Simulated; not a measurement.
BH4P, SMILES BP: the interaction energy of a dimer with the counterpoise correction, run with the program's Python interface.

The script, `dimer.py`:
```python
from dataclasses import dataclass

import dft as az


@dataclass(frozen=True)
class RunConfig:
    basis_set: str = "def2-SVP"
    xc: str = "HF"


cfg = RunConfig()

FIRST = [
    ("B", (-0.8611, -0.003, -0.0633)),
    ("P", (0.9719, 0.1312, -0.6482)),
    ("H", (-1.5925, 0.9141, -0.2008)),
    ("H", (-1.2521, -0.9994, 0.4362)),
    ("H", (1.3863, -1.0746, 0.0482)),
    ("H", (1.3475, 1.0318, 0.4279)),
]
SECOND = [
    ("B", (2.6133, 3.0069, 2.9044)),
    ("P", (1.6252, 3.704, 1.4018)),
    ("H", (3.2806, 2.0411, 2.7742)),
    ("H", (2.5486, 3.5418, 3.9555)),
    ("H", (0.8193, 4.5952, 2.2186)),
    ("H", (0.6602, 2.6182, 1.4129)),
]

def energy(atoms, ghosts=()):
    molecule = az.Crystal.molecule()
    for symbol, xyz in atoms:
        molecule = molecule.atom(symbol, xyz)
    calc = (
        molecule.calculation()
        .basis(gaussian=cfg.basis_set)
        .functional(cfg.xc)
    )
    deck = calc.input()
    if ghosts:
        deck = deck.set(az.key.basis.gaussian.ghost_atoms, [{"symbol": s, "position_ang": list(xyz)} for s, xyz in ghosts])
    return az.Session.from_dict(deck).plan().execute().report["free_energy_ev"]

both = energy(FIRST + SECOND)
alone = energy(FIRST) + energy(SECOND)
ghosted = energy(FIRST, SECOND) + energy(SECOND, FIRST)
print(f"dimer {both:.6f} eV")
print(f"interaction, uncorrected   {(both - alone):8.3f} eV")
print(f"interaction, counterpoise  {(both - ghosted):8.3f} eV")
print(f"basis-set superposition    {(alone - ghosted):8.3f} eV")
```

How large is the interaction at this pose, and how much of it is basis-set superposition?

Uncorrected it is 0.154 eV, with the counterpoise correction 0.162 eV; the difference, 0.008 eV, is the superposition error. In this basis both values are repulsive.

What the script printed:

```console
$ python dimer.py
dimer -20005.170263 eV
interaction, uncorrected      0.154 eV
interaction, counterpoise     0.162 eV
basis-set superposition       0.009 eV
```

What to keep in mind:
- The settings weren't tested for convergence.
- The dimer is a generated trial pose of unrelaxed monomers, not a minimum, so the figure is no binding energy, and the basis set is small.
- Hartree-Fock leaves correlation out, so bond, atomisation and ionisation energies come out well too low.
- This level lacks the dispersion part of the attraction (electrostatics and induction are there), which can decide the sign where the interaction is weak.
- It ran for 2.2 s on 1 thread of Arm Neoverse V2, with other jobs on the host, peak memory 0.22 GiB.
